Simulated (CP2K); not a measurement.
# One shape, several levels: doublet HOI+

Aim: a comparison of 3 runs (PM3, PM6, GFN1-xTB) of doublet HOI+. 

Program for the calculation: CP2K 2026.2.

6 further runs of the same task are left out: 4 that didn't finish, 2 set aside as unsound or not needed.

## (1) The molecule

HOI+ has 3 atoms, charge +1, and is taken as a doublet. As SMILES of the parent species, `OI`. Geometry: relaxed at PBE0-D4/def2-TZVP. That shape belongs to the parent species and isn't relaxed for this state.

Bond lengths: O1–I2 1.974 Å, O1–H3 0.964 Å. Angles: I2–O1–H3 105.3°.

## (2) A single-point energy at PM3 (run 1)

Input file calc.inp:

```
&GLOBAL
  PROJECT calc
  RUN_TYPE ENERGY
  PRINT_LEVEL MEDIUM
&END GLOBAL
&FORCE_EVAL
  METHOD Quickstep
  &DFT
    CHARGE 1
    MULTIPLICITY 2
    UKS T
    &QS
      METHOD PM3
      EPS_DEFAULT 1.0E-10
      &SE
        &COULOMB
          CUTOFF [angstrom] 50
          RC_RANGE [angstrom] 0
        &END COULOMB
        &EXCHANGE
          CUTOFF [angstrom] 50
          RC_RANGE [angstrom] 0
        &END EXCHANGE
      &END SE
    &END QS
    &POISSON
      PERIODIC NONE
      POISSON_SOLVER ANALYTIC
    &END POISSON
    &SCF
      SCF_GUESS ATOMIC
      EPS_SCF 1.0E-06
      MAX_SCF 150
      ADDED_MOS 8
      &DIAGONALIZATION
        ALGORITHM STANDARD
      &END DIAGONALIZATION
      &MIXING
        METHOD DIRECT_P_MIXING
        ALPHA 0.4
      &END MIXING
    &END SCF
    &PRINT
      &MOMENTS
        PERIODIC F
        REFERENCE COM
        MAX_MOMENT 1
      &END MOMENTS
      &MO ON
        ENERGIES T
        OCCUPATION_NUMBERS T
        NDIGITS 6
        &EACH
          QS_SCF 0
        &END EACH
        ADD_LAST NUMERIC
      &END MO
      &HIRSHFELD OFF
      &END HIRSHFELD
    &END PRINT
  &END DFT
  &SUBSYS
    &CELL
      ABC [angstrom] 12.1 10.8 11.1
      PERIODIC NONE
    &END CELL
    &COORD
      UNIT bohr
      O     -0.7109717    -0.8837115    -0.4788566
      I      2.3566963     0.2460234     1.3172147
      H     -1.6457436     0.6376881    -0.8383392
    &END COORD
    &TOPOLOGY
      &CENTER_COORDINATES
      &END CENTER_COORDINATES
    &END TOPOLOGY
  &END SUBSYS
&END FORCE_EVAL
```

On the command line:

```
$ OMP_NUM_THREADS=1 cp2k.psmp calc.inp > calc.out
```

What it wrote:

```text
CP2K| version string:                                       CP2K version 2026.2
[...]
 GLOBAL| Method name                                                        CP2K
[...]
 GLOBAL| Run type                                                         ENERGY
[...]
 *** WARNING in qs_environment.F:2191 :: More ADDED_MOs requested for beta ***
 *** spin than available.                                                  ***
 *** WARNING in qs_environment.F:2210 :: More added MOs requested than     ***
 *** available. The full set of unoccupied MOs will be used. Use           ***
 *** 'ADDED_MOS -1' to always use all available MOs and to get rid of this ***
[...]
                             - Atoms:                                          3
[...]
                             - Spherical basis functions:                      9
[...]
 Number of electrons:                                                          7
[...]
     1 P_Mix/Diag. 0.40E+00    0.0     0.52211068       -19.8250213449 -1.98E+01
[...]
    24 DIIS/Diag.  0.17E-06    0.0     0.00000076       -21.6169902421 -1.52E-11
  *** SCF run converged in    24 steps ***
  Core-core repulsion energy [eV]:                            386.29859819942243
  Core Hamiltonian energy [eV]:                              -947.48082418710908
  Two-electron integral energy [eV]:                          -54.09198662747055
  Electronic energy [eV]:                                    -974.52681750084423
  Total energy [eV]:                                         -588.22821930142197
  Atomic reference energy [eV]:                               596.68021412004509
  Heat of formation [kcal/mol]:                               194.90764623231897
[...]
 SE_DIPOLE| Moment [Debye]         -1.35691695      -2.25416439      -0.97107092
 SE_DIPOLE| Derivative [a.u.]       0.00000000       0.00000000       0.00000000
 ENERGY| Total FORCE_EVAL ( QS ) energy [hartree]            -21.616990242107608
[...]
```

It took 0.24 s on 1 thread of Arm Neoverse V2, shared host.

## (3) A single-point energy at PM6 (run 2)

Input file molecule.xyz:

```xyz
3

O     -0.376230    -0.467640    -0.253400
I      1.247110     0.130190     0.697040
H     -0.870890     0.337450    -0.443630
```

Input file run.inp:

```
&GLOBAL
    PROJECT run
    RUN_TYPE ENERGY
    PRINT_LEVEL MEDIUM
&END GLOBAL
&FORCE_EVAL
    METHOD Quickstep
    &DFT
        CHARGE 1
        MULTIPLICITY 2
        UKS T
        &QS
            METHOD PM6
            EPS_DEFAULT 1.0E-10
            &SE
                &COULOMB
                    CUTOFF [angstrom] 50
                    RC_RANGE [angstrom] 0
                &END COULOMB
                &EXCHANGE
                    CUTOFF [angstrom] 50
                    RC_RANGE [angstrom] 0
                &END EXCHANGE
            &END SE
        &END QS
        ! no periodic images
        &POISSON
            PERIODIC NONE
            POISSON_SOLVER ANALYTIC
        &END POISSON
        &SCF
            SCF_GUESS ATOMIC
            EPS_SCF 1.0E-07
            MAX_SCF 40
            &OT
                MINIMIZER CG
                PRECONDITIONER FULL_SINGLE_INVERSE
            &END OT
            &OUTER_SCF
                EPS_SCF 1.0E-07
                MAX_SCF 10
            &END OUTER_SCF
        &END SCF
        ! extra output
        &PRINT
            &MOMENTS
                PERIODIC F
                REFERENCE COM
                MAX_MOMENT 1
            &END MOMENTS
            &MO_CUBES
                NLUMO 3
                NHOMO -1
                WRITE_CUBE F
            &END MO_CUBES
            &HIRSHFELD OFF
            &END HIRSHFELD
        &END PRINT
    &END DFT
    &SUBSYS
        &CELL
            ABC 10.1 8.8 9.1
            PERIODIC NONE
        &END CELL
        &TOPOLOGY
            COORD_FILE_NAME molecule.xyz
            COORD_FILE_FORMAT XYZ
            &CENTER_COORDINATES
            &END CENTER_COORDINATES
        &END TOPOLOGY
    &END SUBSYS
&END FORCE_EVAL
```

On the command line:

```
$ OMP_NUM_THREADS=1 cp2k.psmp -i run.inp > run.out 2>&1
```

What it wrote:

```text
CP2K| version string:                                       CP2K version 2026.2
[...]
 GLOBAL| Method name                                                        CP2K
[...]
 GLOBAL| Run type                                                         ENERGY
[...]
                             - Atoms:                                          3
[...]
                             - Spherical basis functions:                     14
[...]
 Number of electrons:                                                          7
[...]
     1 OT CG       0.80E-01    0.0     0.21066744       -18.2218242318 -1.82E+01
[...]
    21 OT CG       0.57E+00    0.0     0.00000008       -19.9694602921 -6.75E-13
  *** SCF run converged in    21 steps ***
  Core-core repulsion energy [eV]:                            340.58501066176785
  Core Hamiltonian energy [eV]:                              -861.92961418819903
  Two-electron integral energy [eV]:                          -44.10409178156277
  Electronic energy [eV]:                                    -883.98166007898033
  Total energy [eV]:                                         -543.39664941721253
  Atomic reference energy [eV]:                               552.45151162004504
  Heat of formation [kcal/mol]:                               208.81009948365795
[...]
 SE_DIPOLE| Moment [Debye]          0.68052672      -1.57071902       0.21508660
 SE_DIPOLE| Derivative [a.u.]       0.00000000       0.00000000       0.00000000
 *** WARNING in qs_scf_post_se.F:140 :: Printing of MO cube files not ***
 *** implemented for Semi-Empirical method.                           ***
 ENERGY| Total FORCE_EVAL ( QS ) energy [hartree]            -19.969460292122807
[...]
```

Run time: 1.5 s. Hardware: 1 thread of Arm Neoverse V2, shared host.

## (4) A single-point energy at GFN1-xTB (run 3)

Input file qs.inp:

```
&FORCE_EVAL
   METHOD QS
   &DFT
      CHARGE 1
      MULTIPLICITY 2
      UNRESTRICTED_KOHN_SHAM T
      &QS
         METHOD XTB
         EPS_DEFAULT 1.0E-10
         &XTB
            GFN_TYPE 1
            CHECK_ATOMIC_CHARGES F
         &END XTB
      &END QS
      &POISSON
         PERIODIC NONE
         POISSON_SOLVER ANALYTIC
      &END POISSON
      &SCF
         SCF_GUESS ATOMIC
         EPS_SCF 1.0E-07
         MAX_SCF 40
         &OT
            MINIMIZER CG
            PRECONDITIONER FULL_SINGLE_INVERSE
         &END OT
         &OUTER_SCF
            EPS_SCF 1.0E-07
            MAX_SCF 10
         &END OUTER_SCF
      &END SCF
      ! extra output
      &PRINT
         &MOMENTS
            PERIODIC F
            REFERENCE COM
            MAX_MOMENT 1
         &END MOMENTS
         &MO_CUBES
            NLUMO 3
            NHOMO -1
            WRITE_CUBE F
         &END MO_CUBES
         &HIRSHFELD OFF
         &END HIRSHFELD
      &END PRINT
   &END DFT
   ! atoms, cell and kinds
   &SUBSYS
      &CELL
         ABC 18.1 16.8 17.1
         PERIODIC NONE
      &END CELL
      &COORD
         O     -0.376230    -0.467640    -0.253400
         I      1.247110     0.130190     0.697040
         H     -0.870890     0.337450    -0.443630
      &END COORD
      &TOPOLOGY
         &CENTER_COORDINATES
         &END CENTER_COORDINATES
      &END TOPOLOGY
   &END SUBSYS
&END FORCE_EVAL

&GLOBAL
   PROJECT qs
   RUN_TYPE ENERGY
   PRINT_LEVEL MEDIUM
&END GLOBAL
```

On the command line:

```
$ OMP_NUM_THREADS=1 cp2k.psmp -i qs.inp > qs.out 2>&1
```

What it wrote:

```text
CP2K| version string:                                       CP2K version 2026.2
[...]
 GLOBAL| Method name                                                        CP2K
[...]
 GLOBAL| Run type                                                         ENERGY
[...]
                             - Atoms:                                          3
[...]
                             - Spherical basis functions:                     15
[...]
 Number of electrons:                                                          7
[...]
     1 OT CG       0.80E-01    0.0     0.13174625        -8.2955131914 -8.30E+00
[...]
    24 OT CG       0.12E+00    0.0     0.00000006        -8.5254619859 -1.55E-13
  *** SCF run converged in    24 steps ***
[...]
 TB_DIPOLE| Moment [Debye]         -1.71256489       1.52837982      -0.78533013
 TB_DIPOLE| Derivative [a.u.]       0.00000000       0.00000000       0.00000000
[...]
 ENERGY| Total FORCE_EVAL ( QS ) energy [hartree]             -8.525461985852539
[...]
```

It took 0.58 s on 1 thread of Arm Neoverse V2, shared host.

## (5) Overview of the runs

```tsv
run	level	SCF convergence threshold	iteration cap	energy (Eh)	HOMO energy (eV)	heat of formation (kcal/mol)	wall time
1	PM3	1e-06	150	-21.616990	-14.61	194.9	0.24 s
2	PM6	1e-07	40	-19.969460	–	208.8	1.5 s
3	GFN1-xTB	1e-07	40	-8.525462	-21.67	–	0.58 s
```

## (6) Outcome

| quantity | value |
| --- | --- |
| run 3: total energy | -8.52546 Eh |
| run 3: HOMO energy (highest over α and β) | -21.67 eV |
| run 3: dispersion energy | -1.14 kJ/mol |

In words: Force-field and semi-empirical energies have zeros of their own, so their totals don't compare. All runs together took 2.3 s, the longest 1.5 s.
